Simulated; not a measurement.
# Hg3SO4F: from the start to rest, part 2 of 2

Aim: in Hg3SO4F, a borrowed structure type, volume estimated, relax cell and atoms at 5 GPa, then read levels, charges and fields where it ends.

DFT, r2SCAN, no spin polarisation, plane waves, PAW. Relaxing cell and atoms at 5 GPa.

## Step 3: The log goes on

Output, continued:

```text
relax step  16: F+E_penalty+E_count = -45466.08201552 eV  Δ(F+E_penalty+E_count) = -1.205e-1 eV  max|allowed force component| = 3.584e-1 eV/Å  Δτ_max = 0.1952 Å  P = +6.231 GPa  Ω = 132.179 Å³  energy of the carried Pulay correction = -5.970e-3 eV  (8 SCF iters, dr2 threshold 9.00e-7 eV, accepted)
relax step  17: F+E_penalty+E_count = -45466.34158201 eV  Δ(F+E_penalty+E_count) = -2.596e-1 eV  max|allowed force component| = 3.514e-1 eV/Å  Δτ_max = 0.1982 Å  P = +5.313 GPa  Ω = 132.943 Å³  energy of the carried Pulay correction = -6.494e-3 eV  (8 SCF iters, dr2 threshold 9.00e-7 eV, accepted)
relax step  18: F+E_penalty+E_count = -45466.57681112 eV  Δ(F+E_penalty+E_count) = -2.352e-1 eV  max|allowed force component| = 5.147e-1 eV/Å  Δτ_max = 0.1986 Å  P = +5.072 GPa  Ω = 133.158 Å³  energy of the carried Pulay correction = -6.640e-3 eV  (9 SCF iters, dr2 threshold 9.00e-7 eV, accepted)
relax step  19: F+E_penalty+E_count = -45466.95766108 eV  Δ(F+E_penalty+E_count) = -3.808e-1 eV  max|allowed force component| = 3.499e-1 eV/Å  Δτ_max = 0.1990 Å  P = +4.132 GPa  Ω = 136.524 Å³  energy of the carried Pulay correction = -8.905e-3 eV  (9 SCF iters, dr2 threshold 9.00e-7 eV, accepted)
relax step  20: F+E_penalty+E_count = -45467.19866676 eV  Δ(F+E_penalty+E_count) = -2.410e-1 eV  max|allowed force component| = 1.314e-1 eV/Å  Δτ_max = 0.1905 Å  P = +4.515 GPa  Ω = 138.546 Å³  energy of the carried Pulay correction = -1.024e-2 eV  (9 SCF iters, dr2 threshold 9.00e-7 eV, accepted)
relax step  21: F+E_penalty+E_count = -45467.22552520 eV  Δ(F+E_penalty+E_count) = -2.686e-2 eV  max|allowed force component| = 2.246e-1 eV/Å  Δτ_max = 0.1133 Å  P = +6.330 GPa  Ω = 136.912 Å³  energy of the carried Pulay correction = -9.163e-3 eV  (8 SCF iters, dr2 threshold 9.00e-7 eV, accepted)
relax step  22: F+E_penalty+E_count = -45467.27801792 eV  Δ(F+E_penalty+E_count) = -5.249e-2 eV  max|allowed force component| = 3.371e-1 eV/Å  Δτ_max = 0.1948 Å  P = +5.302 GPa  Ω = 138.084 Å³  energy of the carried Pulay correction = -9.936e-3 eV  (9 SCF iters, dr2 threshold 9.00e-7 eV, accepted)
relax step  23: F+E_penalty+E_count = -45467.31951812 eV  Δ(F+E_penalty+E_count) = -4.150e-2 eV  max|allowed force component| = 4.987e-1 eV/Å  Δτ_max = 0.0279 Å  P = +4.813 GPa  Ω = 138.812 Å³  energy of the carried Pulay correction = -1.041e-2 eV  (8 SCF iters, dr2 threshold 9.00e-7 eV, accepted)
relax step  24: F+E_penalty+E_count = -45467.31576411 eV  Δ(F+E_penalty+E_count) = +3.754e-3 eV  max|allowed force component| = 2.131e-1 eV/Å  Δτ_max = 0.0243 Å  P = +4.689 GPa  Ω = 138.338 Å³  energy of the carried Pulay correction = -1.010e-2 eV  (7 SCF iters, dr2 threshold 9.00e-7 eV, accepted)
relax step  25: F+E_penalty+E_count = -45467.30913981 eV  Δ(F+E_penalty+E_count) = +6.624e-3 eV  max|allowed force component| = 1.572e-1 eV/Å  Δτ_max = 0.1293 Å  P = +5.281 GPa  Ω = 137.661 Å³  energy of the carried Pulay correction = -9.658e-3 eV  (8 SCF iters, dr2 threshold 9.00e-7 eV, accepted)
relax step  26: F+E_penalty+E_count = -45467.32663229 eV  Δ(F+E_penalty+E_count) = -1.749e-2 eV  max|allowed force component| = 9.998e-2 eV/Å  Δτ_max = 0.0390 Å  P = +4.995 GPa  Ω = 138.066 Å³  energy of the carried Pulay correction = -9.924e-3 eV  (7 SCF iters, dr2 threshold 9.00e-7 eV, accepted)
relax step  27: F+E_penalty+E_count = -45467.32897525 eV  Δ(F+E_penalty+E_count) = -2.343e-3 eV  max|allowed force component| = 1.312e-1 eV/Å  Δτ_max = 0.0626 Å  P = +5.137 GPa  Ω = 137.777 Å³  energy of the carried Pulay correction = -9.734e-3 eV  (8 SCF iters, dr2 threshold 6.25e-7 eV, accepted)
relax step  28: F+E_penalty+E_count = -45467.46398975 eV  Δ(F+E_penalty+E_count) = -1.350e-1 eV  max|allowed force component| = 2.695e-1 eV/Å  Δτ_max = 0.1381 Å  P = +4.802 GPa  Ω = 137.881 Å³  energy of the carried Pulay correction = -9.802e-3 eV  (8 SCF iters, dr2 threshold 9.00e-7 eV, accepted)
relax step  29: F+E_penalty+E_count = -45467.71557873 eV  Δ(F+E_penalty+E_count) = -2.516e-1 eV  max|allowed force component| = 3.808e-1 eV/Å  Δτ_max = 0.1915 Å  P = +4.232 GPa  Ω = 136.330 Å³  energy of the carried Pulay correction = -8.776e-3 eV  (8 SCF iters, dr2 threshold 9.00e-7 eV, accepted)
relax step  30: F+E_penalty+E_count = -45468.04098673 eV  Δ(F+E_penalty+E_count) = -3.254e-1 eV  max|allowed force component| = 4.036e-1 eV/Å  Δτ_max = 0.1951 Å  P = +4.805 GPa  Ω = 134.332 Å³  energy of the carried Pulay correction = -7.437e-3 eV  (8 SCF iters, dr2 threshold 9.00e-7 eV, accepted)
relax step  31: F+E_penalty+E_count = -45468.24226678 eV  Δ(F+E_penalty+E_count) = -2.013e-1 eV  max|allowed force component| = 3.842e-1 eV/Å  Δτ_max = 0.1950 Å  P = +4.949 GPa  Ω = 132.148 Å³  energy of the carried Pulay correction = -5.949e-3 eV  (8 SCF iters, dr2 threshold 9.00e-7 eV, accepted)
relax step  32: F+E_penalty+E_count = -45468.41925061 eV  Δ(F+E_penalty+E_count) = -1.770e-1 eV  max|allowed force component| = 2.569e-1 eV/Å  Δτ_max = 0.1477 Å  P = +4.407 GPa  Ω = 133.456 Å³  energy of the carried Pulay correction = -6.843e-3 eV  (8 SCF iters, dr2 threshold 9.00e-7 eV, accepted)
relax step  33: F+E_penalty+E_count = -45468.48944628 eV  Δ(F+E_penalty+E_count) = -7.020e-2 eV  max|allowed force component| = 3.811e-1 eV/Å  Δτ_max = 0.1949 Å  P = +4.005 GPa  Ω = 133.532 Å³  energy of the carried Pulay correction = -6.895e-3 eV  (8 SCF iters, dr2 threshold 9.00e-7 eV, accepted)
relax step  34: F+E_penalty+E_count = -45468.42205850 eV  Δ(F+E_penalty+E_count) = +6.739e-2 eV  max|allowed force component| = 3.847e-1 eV/Å  Δτ_max = 0.0313 Å  P = +5.914 GPa  Ω = 131.232 Å³  energy of the carried Pulay correction = -5.317e-3 eV  (7 SCF iters, dr2 threshold 9.00e-7 eV, accepted)
relax step  35: F+E_penalty+E_count = -45468.47013172 eV  Δ(F+E_penalty+E_count) = -4.807e-2 eV  max|allowed force component| = 3.309e-1 eV/Å  Δτ_max = 0.0137 Å  P = +5.219 GPa  Ω = 132.837 Å³  energy of the carried Pulay correction = -6.421e-3 eV  (6 SCF iters, dr2 threshold 9.00e-7 eV, rejected (line search))
relax step  36: F+E_penalty+E_count = -45468.45617423 eV  Δ(F+E_penalty+E_count) = -3.412e-2 eV  max|allowed force component| = 7.913e-2 eV/Å  Δτ_max = 0.0072 Å  P = +5.230 GPa  Ω = 132.126 Å³  energy of the carried Pulay correction = -5.934e-3 eV  (9 SCF iters, accepted)
relax step  37: F+E_penalty+E_count = -45468.46595322 eV  Δ(F+E_penalty+E_count) = -9.779e-3 eV  max|allowed force component| = 5.656e-4 eV/Å  Δτ_max = 0.0021 Å  P = +5.000 GPa  Ω = 132.434 Å³  energy of the carried Pulay correction = -6.145e-3 eV  (5 SCF iters, dr2 threshold 3.91e-7 eV, accepted)
relax step  38: F+E_penalty+E_count = -45468.50790547 eV  Δ(F+E_penalty+E_count) = -4.195e-2 eV  max|allowed force component| = 5.771e-3 eV/Å  Δτ_max = 0.0000 Å  P = +5.443 GPa  Ω = 132.434 Å³  stress off target by 1.18e0 GPa  SCF on the basis re-selected at this cell (its energy is not comparable with the rows above)  (8 SCF iters)
relax step  39: F+E_penalty+E_count = -45468.53734236 eV  Δ(F+E_penalty+E_count) = -2.944e-2 eV  max|allowed force component| = 1.050e-2 eV/Å  Δτ_max = 0.0177 Å  P = +5.139 GPa  Ω = 133.176 Å³  energy of the carried Pulay correction = -3.851e-4 eV  (5 SCF iters, dr2 threshold 9.00e-7 eV, accepted)
relax step  40: F+E_penalty+E_count = -45468.54885679 eV  Δ(F+E_penalty+E_count) = -1.151e-2 eV  max|allowed force component| = 3.375e-3 eV/Å  Δτ_max = 0.0105 Å  P = +4.983 GPa  Ω = 133.525 Å³  energy of the carried Pulay correction = -5.692e-4 eV  (5 SCF iters, dr2 threshold 4.06e-7 eV, accepted)
iter 1 solved again at ethr=5.78e-7 eV; its pass at ethr=3.10e-3 eV (dr2=5.61e-4 eV) is discarded
SCF iter   1: F=-45468.549401 eV  HF=-45468.549014 eV  |F-HF|=3.87e-4  |Δ(HF+E_count)|=         —  Δρ=2.25e-4  dr2=1.71e-6  dr2_τ=2.56e-6  ethr=5.78e-7  ⟨swp⟩=3.1  Hψ=7675  notcnv=0
preconditioner: auto → LDOS  [metal: Δε(μ)=0.021 eV  Ē_g=14.507 eV  σ=0.106 eV  W_gap=0.05  n_scr=32 (ndim 8)  ℏωp=27.5 eV  f_vac=0.080  D(μ)=3.08/eV (n_scr^D=20)  β→1.0]
SCF iter   2: F=-45468.549411 eV  HF=-45468.549411 eV  |F-HF|=1.12e-7  |Δ(HF+E_count)|=   3.97e-4  Δρ=1.02e-5  dr2=1.58e-7  dr2_τ=1.94e-8  ethr=1.76e-9  ⟨swp⟩=2.9  Hψ=2116  notcnv=0
SCF iter   3: F=-45468.549411 eV  HF=-45468.549411 eV  |F-HF|=6.13e-8  |Δ(HF+E_count)|=   1.90e-8  Δρ=7.03e-6  dr2=8.03e-8  dr2_τ=9.76e-9  ethr=1.63e-10  ⟨swp⟩=2.0  Hψ=2013  notcnv=0
SCF iter   4: F=-45468.549411 eV  HF=-45468.549411 eV  |F-HF|=3.54e-9  |Δ(HF+E_count)|=   2.29e-8  Δρ=2.64e-6  dr2=9.20e-9  dr2_τ=8.96e-10  ethr=8.28e-11  ⟨swp⟩=2.0  Hψ=1547  notcnv=0
SCF iter   5: F=-45468.549411 eV  HF=-45468.549411 eV  |F-HF|=1.60e-10  |Δ(HF+E_count)|=  4.73e-10  Δρ=9.33e-7  dr2=1.18e-9  dr2_τ=1.90e-10  ethr=9.49e-12  ⟨swp⟩=2.0  Hψ=1619  notcnv=0
SCF iter   6: F=-45468.549411 eV  HF=-45468.549411 eV  |F-HF|=7.28e-12  |Δ(HF+E_count)|=  3.78e-10  Δρ=1.82e-7  dr2=4.94e-11  dr2_τ=5.88e-12  ethr=1.00e-12  ⟨swp⟩=5.5  Hψ=6381  notcnv=0
SCF 41 converged in 6 iterations: F = -45468.549411 eV  dr2 = 4.94e-11
relax step  41: F+E_penalty+E_count = -45468.54941091 eV  Δ(F+E_penalty+E_count) = -5.541e-4 eV  max|allowed force component| = 3.234e-3 eV/Å  Δτ_max = 0.0000 Å  P = +4.980 GPa  Ω = 133.525 Å³  stress off target by 3.78e-2 GPa  SCF on the basis re-selected at this cell (its energy is not comparable with the rows above)  (6 SCF iters)
basis re-selected at this cell: Δ(F+E_penalty+E_count) = -5.541e-4 eV, ΔP = -0.003 GPa vs the last step (what re-selecting the basis moved, of the pressure what is left beyond the Pulay correction that the steps carried, after the strain that the cell walked since its last selection, with what the two solves' SCF thresholds leave and, on support functions, any second-order correction that the steps lacked; it is no measure of the basis error at this ecutwfc). This SCF's stress stands 3.78e-2 GPa from its target on what of the cell is left free (relax.cell.stress_tol is 5.00e-2 GPa) and its largest allowed force component is 3.23e-3 eV/Å (relax.f_tol is 3.00e-2 eV/Å): within both
SCF converged after 6 iterations
Free energy (F): -45468.549411 eV
Harris-Foulkes:  -45468.549411 eV  (|F-HF|=7.28e-12)
Internal energy: -45468.442976 eV  (E = F + TS)
E sigma→0 (E₀):  -45468.496193 eV
Entropy (-TS):   -0.106435 eV (-11.826 meV/atom)
Fermi energy:    10.687969 eV
--- Per-component energies (eV) ---
  E_band       = -1499.239885
  E_kinetic    = 2850.021381
  E_local      = -10698.710625  (includes V_loc(G=0)·N_el)
  E_nonlocal   = 517.553388
  E_hartree    = 4421.170030
  E_xc         = -1088.107121
  E_vxc        = -1502.674173  (∫ρ·V_xc dr)
  E_paw        = -31370.696374  (= ΣΔE_a)
  E_vpaw       = -1608.580140  (= ΣTr[D̂ρ^β])
  E_aug_tail   = 0.006079  (compensation charges beyond the density's cutoff)
  E_vtau       = 100.803702  (kinetic-family band-sum trace: ∫τ·v_τ [+ j·A + Jᵃ·Aᵃ] dr)
  E_ewald      = -10098.964030
  E_core_change = -0.715705  (= ΣΔE_core)
  E_smearing   = -0.106435  (= −TS)
  E_closure    = -0.000000  (closes the sum)
  Σ components = -45468.549411   (vs F -45468.549411, Δ=0.00e0)
--- Forces (eV/Å), atoms counted from 1 ---
  atom   1  Hg     0.00094026     0.00097027     0.00013469
  atom   2  Hg     0.00007357     0.00094303     0.00097413
  atom   3  Hg     0.00094026     0.00010315     0.00097413
  atom   4  S      0.00123114     0.00127044     0.00131233
  atom   5  O      0.00104320     0.00107650     0.00111200
  atom   6  O     -0.00313434    -0.00323439     0.00279126
  atom   7  O      0.00299171    -0.00304187    -0.00314217
  atom   8  O     -0.00313434     0.00289468    -0.00314217
  atom   9  F     -0.00095823    -0.00098881    -0.00102142
  max |Σ_I F_I| component: 7.22e-6 eV/Å
--- Stress (GPa, compression-positive) ---
        4.978754       0.017057       0.017619
        0.017057       4.979826       0.018182
        0.017619       0.018182       4.981006
  P = ⅓ Tr σ = 4.9799 GPa (49.799 kbar)
--- Band table (eV; the first three rows and the last of 19) ---
  k-point 0: bands = ["-106.6916", "-106.6877", "-106.6877", "-54.6516", "-54.6037", "-54.6037", "-54.5560", "-54.5560", "-54.5545", "-54.5179", "-54.5091", "-54.5091", "-16.1550", "-14.6165", "-11.9280", "-11.9280", "-11.7360", "-1.3392", "1.0911", "1.0911", "1.3281", "2.1978", "2.1978", "2.2384", "2.7282", "2.7811", "2.7811", "3.2977", "3.2977", "3.4912", "3.7986", "3.8634", "3.8634", "4.0802", "4.0802", "4.2819", "4.2920", "4.2920", "5.1989", "5.4243", "5.4243", "5.6839", "6.1323", "6.2368", "6.2368", "7.1779", "7.4100", "7.4100", "11.5284", "11.5284", "14.9509", "14.9509", "15.0313", "17.1029", "17.7561", "17.7561", "18.2026", "18.6810", "18.9682"]
  k-point 1: bands = ["-106.6916", "-106.6877", "-106.6877", "-54.6514", "-54.6037", "-54.6036", "-54.5563", "-54.5561", "-54.5546", "-54.5180", "-54.5090", "-54.5089", "-16.1481", "-14.6205", "-11.9311", "-11.9280", "-11.7422", "-1.2947", "1.1095", "1.1318", "1.4053", "1.8652", "2.2819", "2.4323", "2.7811", "2.8249", "2.8532", "3.1564", "3.4087", "3.4469", "3.7237", "3.7560", "3.8112", "3.8571", "3.9619", "4.0825", "4.3054", "4.6144", "4.8864", "5.3929", "5.5393", "5.9901", "6.0524", "6.1215", "6.7013", "7.1971", "7.3859", "7.4924", "10.9710", "11.6618", "14.9372", "15.0891", "15.5998", "16.9259", "17.2470", "17.7645", "18.2707", "18.6754", "19.0802"]
  k-point 2: bands = ["-106.6916", "-106.6877", "-106.6877", "-54.6511", "-54.6036", "-54.6034", "-54.5566", "-54.5562", "-54.5546", "-54.5182", "-54.5090", "-54.5088", "-16.1369", "-14.6272", "-11.9358", "-11.9279", "-11.7524", "-1.2149", "1.1465", "1.2037", "1.5317", "1.6267", "2.4923", "2.5492", "2.7006", "2.8672", "2.8737", "3.0046", "3.1943", "3.4519", "3.5800", "3.6420", "3.6880", "3.8546", "3.8739", "4.0380", "4.2532", "4.8800", "4.9845", "5.4202", "5.5432", "5.8048", "5.9256", "6.0967", "7.2274", "7.2446", "7.5912", "7.5916", "10.2091", "11.8861", "15.1272", "15.3972", "15.7955", "16.6057", "17.1953", "17.6640", "18.2865", "18.4540", "18.7778"]
  k-point 18: bands = ["-106.6916", "-106.6877", "-106.6877", "-54.6516", "-54.6036", "-54.6035", "-54.5564", "-54.5562", "-54.5544", "-54.5188", "-54.5086", "-54.5086", "-16.1181", "-14.6300", "-11.9416", "-11.9398", "-11.7748", "-1.1111", "0.9378", "1.0080", "1.4331", "2.0154", "2.2708", "2.4563", "2.9902", "3.0301", "3.0849", "3.1792", "3.2318", "3.3331", "3.3844", "3.6722", "3.7082", "3.8170", "3.8697", "4.2378", "4.4510", "4.8314", "4.9971", "5.4047", "5.4453", "5.8900", "5.9727", "6.0454", "6.6865", "7.3948", "7.4356", "7.6245", "10.6864", "11.0117", "13.5467", "15.2068", "15.7672", "15.9548", "17.6275", "17.6647", "18.4537", "18.6904", "19.8953"]
--- Relaxed structure (39 steps of the walk, 38 accepted, 2 SCFs on fresh bases) ---
  F+E_penalty+E_count = -45468.54941091 eV   max|allowed force component| = 3.234e-3 eV/Å   (the final SCF, on the basis selected at the relaxed cell)
  cell:  # Å, volume = 133.5251 Å³
    - [5.1245482076119915, 0.45218513886523404, 0.4670953304764379]
    - [0.29099218832217216, 5.136223229241832, 0.46709556349296627]
    - [0.2909921883221963, 0.30028061611959744, 5.1486696221083195]
  atoms:
    - { symbol: Hg, position: [0.18095632809964612, 0.1809563280996461, -0.4058225239194532] }
    - { symbol: Hg, position: [-0.40582252391945334, 0.1809563280996461, 0.1809563280996459] }
    - { symbol: Hg, position: [0.1809563280996462, -0.4058225239194533, 0.180956328099646] }
    - { symbol: S, position: [0.7024446217580653, 0.7024446217580655, 0.7024446217580651] }
    - { symbol: O, position: [0.5595425576624499, 0.5595425576624503, 0.5595425576624498] }
    - { symbol: O, position: [0.8724090494217783, 0.872409049421778, 0.5116310824817774] }
    - { symbol: O, position: [0.5116310824817772, 0.8724090494217785, 0.872409049421778] }
    - { symbol: O, position: [0.8724090494217783, 0.5116310824817772, 0.8724090494217783] }
    - { symbol: F, position: [0.0034735069743121183, 0.0034735069743121517, 0.00347350697431212] }
--- Löwdin populations: 9 sites ---
  site symbol       q [e]
     0     Hg     19.1154
     1     Hg     19.1154
     2     Hg     19.1154
     3      S      3.4810
     4      O      6.8646
     5      O      6.8780
     6      O      6.8780
     7      O      6.8780
     8      F      7.6870
  spilling = 0.010179 (of n_electrons = 97.000000)
```

Wall time 20 min (2 threads of an Arm CPU, shared host); peak memory 0.74 GiB.

The steps of the relaxation, one in 2:

```tsv
step	energy from step 1 (eV/cell)	largest force component (eV/Å)	pressure (GPa)	volume (Å³)
1	0.0000	1.6487	72.41	123.77
3	-11.0849	1.2155	21.80	162.60
5	-14.4183	0.7577	7.40	189.92
7	-15.3788	1.3359	1.66	190.35
9	-16.3278	1.2657	1.78	171.63
11	-17.6467	0.7055	4.09	151.48
13	-18.1465	0.5018	6.18	139.86
15	-18.2600	0.2366	6.47	133.30
17	-18.6400	0.3514	5.31	132.94
19	-19.2561	0.3499	4.13	136.52
21	-19.5240	0.2246	6.33	136.91
23	-19.6180	0.4987	4.81	138.81
25	-19.6076	0.1572	5.28	137.66
27	-19.6274	0.1312	5.14	137.78
29	-20.0140	0.3808	4.23	136.33
31	-20.5407	0.3842	4.95	132.15
33	-20.7879	0.3811	4.01	133.53
35x	-20.7686	0.3309	5.22	132.84
37	-20.7644	0.0006	5.00	132.43
39	-20.8358	0.0105	5.14	133.18
41	-20.8479	0.0032	4.98	133.53
```

Step 1 is the start. Steps 38, 41 repeat the geometry before on a plane-wave basis chosen anew for that cell, so the energy can jump there without any move; the table keeps such jumps. 1 step was tried and not accepted (marked x).

| input's cell | before | after | change |
| --- | --- | --- | --- |
| a (Å) | 4.986 | 5.166 | +3.6 % |
| b (Å) | 4.986 | 5.166 | +3.6 % |
| c (Å) | 4.986 | 5.166 | +3.6 % |
| α (°) | 91.80 | 81.31 | -10.49° |
| β (°) | 91.80 | 81.31 | -10.49° |
| γ (°) | 91.80 | 81.31 | -10.49° |
| volume (Å³/atom) | 13.75 | 14.84 | +7.9 % |

The largest move, 3.57 Å, apart from the change of the cell, is shared by several atoms, Hg2 among them.

At a target of 5 GPa the walk lowers the enthalpy E + PV, so the energy alone may rise.

## Step 4: Total and projected density of states

Counts of states in windows (eV from the Fermi level; tetrahedra), total and projected:

```tsv
from	to	total	F p	Hg s	Hg d	O p
-8.0	-7.0	15.52	0.75	0.31	12.28	1.95
-7.0	-6.0	10.73	0.40	0.31	8.20	1.49
-6.0	-5.0	7.96	1.07	0.38	2.19	3.94
-5.0	-4.0	5.70	2.35	0.16	0.85	2.13
-4.0	-3.0	6.75	0.39	0.68	0.49	5.00
-3.0	-2.0	1.21	0.03	0.25	0.06	0.81
-2.0	-1.0	0.00	0.00	0.00	0.00	0.00
-1.0	0.0	0.80	0.02	0.58	0.03	0.08
0.0	1.0	3.06	0.18	2.18	0.10	0.30
1.0	2.0	0.13	0.01	0.09	0.00	0.01
2.0	3.0	0.07	0.00	0.00	0.00	0.00
3.0	4.0	1.62	0.01	0.05	0.00	0.06
4.0	5.0	2.31	0.01	0.08	0.00	0.08
```

## Step 5: Atomic charges

By element, from the tables in the log (a charge is positive for electrons lost): Löwdin charges also hold the electrons that the projection spills.

```tsv
element	atoms	Löwdin charge (e)
Hg	3	+0.88
S	1	+2.52
O	4	-0.88 to -0.87
F	1	-0.69
```

Löwdin charges rest on a small set of atomic orbitals that misses 1.0 % of the electrons, so they need not add up to the cell's charge and can differ from Bader's even in sign.

## Step 6: Maps of the fields

Maps in the plane spanned by b and c at height 0.594 along a (axes of the input's cell), one cell: b runs left to right (16 points from zero), c bottom to top (16 points), 81° apart. Inside the augmentation spheres the fields are the smooth ones.

Valence density. Ten steps from '0' (0.02 e/Å³) to '9' (17.20 e/Å³), finer at the low end (step k begins (100^(k/10) - 1)/99 of the way up):
```
2111110000123554
3100000001235665
3100000012345665
2000000123344553
1000001345544432
0000002467653321
0000002578753210
0000001467642100
0111101245431000
1233210112210000
3567531000000001
4789852100000001
4799973100000001
3689863100000001
2467752100000111
1234431000012332
```

ELF. Ten even steps from '0' (0.01) to '9' (0.87):
```
5012221000147999
8300100001368889
8500000013469989
6300001356648987
2000016888964664
0000038987896431
0000018983786310
0000005998885100
0122100799983000
2344320058861001
3555542001310002
4566553100000012
4579654200000002
3567654200000001
1455553100003530
1134432000026885
```

Atoms within 0.2 Å of the plane, in fractions of b and c: Hg at (0.18, 0.18), O at (0.56, 0.56).

Along short contacts, where the density is least:

```tsv
contact	length (Å)	minimum at (fraction)	density (e/Å³)	ELF
S4–O5	1.459	none clear	–	–
Hg1–F9	2.288	0.55	0.398	0.12
Hg1–O6	2.538	0.53	0.248	0.08
F9–O6	2.621	0.50	0.105	0.03
```

```
fraction  S4–O5  Hg1–F9  Hg1–O6  F9–O6
     0.2  0.713    9.24    8.04   3.09
     0.3   1.31    4.15    2.96  0.697
     0.4   1.86    1.16   0.692  0.189
     0.5   2.35   0.445   0.269  0.105
     0.6   3.02   0.493   0.313  0.205
     0.7   4.15     1.3   0.869  0.711
     0.8   5.53     4.5    2.99    2.7
```

(Smooth valence density in e/Å³ at fractions of each contact.)

## Step 7: What came out

This closing draws on all 2 parts.

| quantity | value |
| --- | --- |
| moves | 37 |
| largest move | 3.57 Å (Hg) |
| space group (0.01 Å), before / after | R3m / R3m |
| cell | a = 5.166 Å, b = 5.166 Å, c = 5.166 Å, α = 81.31°, β = 81.31°, γ = 81.31° |
| volume | 14.84 Å³/atom (+7.9 %) |
| pressure at the end | 4.98 GPa |
| character | metal |
| density of states, mean within 0.25 eV of the Fermi level | 3.3 per eV per cell |

What this shows: The volume grew by 7.9 %, and the largest move of an atom is 3.57 Å apart from the change of the cell. The run held to 6 symmetry operations, so a lower structure without them is not ruled out. Bands cross the Fermi level: a metal; within 0.25 eV of the Fermi level the density of states averages 3.3 per eV per cell, mostly Hg s (72 %).

Caveats: an odd count of electrons without spin polarisation forces a partly filled band.
